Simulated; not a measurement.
# HfSeS4: what a guessed cell relaxes into

The task: take a trial cell of HfSeS4 to zero force and stress.

Method: DFT PBE, scalar-relativistic, plane waves, PAW.

1 further run of the same task is left out (it didn't finish).

## Step 1: The structure to begin with

Symmetry: F-43m, No. 216, cubic system. Conventional cell: a = 8.303 Å, b = 8.303 Å, c = 8.303 Å, α = 90.00°, β = 90.00°, γ = 90.00°. Hf (site symmetry -43m) is surrounded by 12 S at 3.44 Å and 4 Se at 3.60 Å. Around Se (site symmetry -43m) lie 12 S at 3.44 Å and 4 Hf at 3.60 Å. S (site symmetry 3m) has 6 S at 2.93 to 2.94 Å and 3 Se at 3.44 Å and 3 Hf at 3.44 Å as nearest neighbours.

As a file:

```cif
data_structure
_symmetry_space_group_name_H-M 'P 1'
_symmetry_Int_Tables_number 1
_cell_length_a 5.8712
_cell_length_b 5.8712
_cell_length_c 5.8712
_cell_angle_alpha 60.000
_cell_angle_beta 60.000
_cell_angle_gamma 60.000
_cell_volume 143.11
loop_
_atom_site_label
_atom_site_type_symbol
_atom_site_fract_x
_atom_site_fract_y
_atom_site_fract_z
_atom_site_occupancy
Hf1 Hf 0.00000 0.00000 0.00000 1
Se1 Se 0.75000 0.75000 0.75000 1
S1 S 0.87466 0.37511 0.37511 1
S2 S 0.37511 0.37511 0.37511 1
S3 S 0.37511 0.87466 0.37511 1
S4 S 0.37511 0.37511 0.87466 1
```

A structure generator made this guess: species swapped into a database cell of SmErFe4 (F-43m, No. 216), with Hf on the Sm sites, Se on the Er sites and S on the Fe sites. Its size is a rough estimate.

## Step 2: A first look at the guess

File input.yaml:

```yaml
crystal:
  lattice:
    - [0.0, 4.15154242, 4.15154242]
    - [4.15154242, 0.0, 4.15154242]
    - [4.15154242, 4.15154242, 0.0]
  atoms:
    - { symbol: Hf, position: [0.0, 0.0, 0.0] }
    - { symbol: Se, position: [0.75, 0.75, 0.75] }
    - { symbol: S, position: [0.87465596, 0.37511468, 0.37511468] }
    - { symbol: S, position: [0.37511468, 0.37511468, 0.37511468] }
    - { symbol: S, position: [0.37511468, 0.87465596, 0.37511468] }
    - { symbol: S, position: [0.37511468, 0.37511468, 0.87465596] }
basis:
  ecutwfc: 420
kpoints:
  mp_grid: { grid: [4, 4, 4] }
hamiltonian:
  xc: pbe
scf:
  occupations: { method: gaussian, width: 0.1 }
  lower_state_search: "off"
output:
  forces: true
  stress: true
  eigenvalues: true
```

Started as:

```bash
$ dft run input.yaml --threads 1 --pin off --max-ram 2560MiB --backend cpu --events-out ev --progress --plain --runs-dir out
```

The program printed (excerpt; [...] marks lines left out):

```text
Warning: RAYON_NUM_THREADS=1 ignored (pool sized by the plan → 1); use --threads N
[...]
Pseudopotentials: kind: paw
Pseudopotential: Hf, paw, valence charge 26, recommended cutoff 420 eV (normal), Hf.paw
Pseudopotential: Se, paw, valence charge 16, recommended cutoff 420 eV (normal), Se.paw
Pseudopotential: S, paw, valence charge 6, recommended cutoff 420 eV (normal), S.paw
Functional definition: PBE
[...]
Crystal: 6 atoms, lattice volume = 143.106 Å³
Basis set: ecut = 420 eV, 2741 PW (Γ), exchange–correlation on 80×80×80 points (8 copies of the dense FFT grid, shifted against one another)
Bands: 40, of which v1, the nominal top of the filled ones, is band 33 counted from 1 (32 counted from 0)
Symmetry: 24 space group operations
[...]
SCF converged after 8 iterations
Free energy (F): -24793.071518 eV
[...]
E sigma→0 (E₀):  -24793.047981 eV
Entropy (-TS):   -0.047074 eV (-7.846 meV/atom)
Fermi energy:    7.396426 eV
[...]
--- Forces (eV/Å), atoms counted from 1 ---
  atom   1  Hf    -0.00000000     0.00000000     0.00000000
  atom   2  Se    -0.00000000     0.00000000     0.00000000
  atom   3  S     -0.11177068     0.11177068     0.11177068
  atom   4  S     -0.11177068    -0.11177068    -0.11177068
  atom   5  S      0.11177068    -0.11177068     0.11177068
  atom   6  S      0.11177068     0.11177068    -0.11177068
[...]
--- Stress (GPa, compression-positive) ---
      -14.704622       0.000000       0.000000
        0.000000     -14.704622      -0.000000
        0.000000      -0.000000     -14.704622
  P = ⅓ Tr σ = -14.7046 GPa (-147.046 kbar)
--- Band table (eV; the first three rows and the last of 8) ---
[...]
```

Run time: 5.9 s. Hardware: 1 thread of Intel Xeon Platinum 8375C at 2.90GHz (Ice Lake), shared host; peak memory 0.43 GiB.

The probe gives pressure -14.7 GPa, largest force 0.19 eV/Å, gap on this mesh none (metal). A cheap, loose relaxation comes first.

(Part 1 of 3 ends here.)
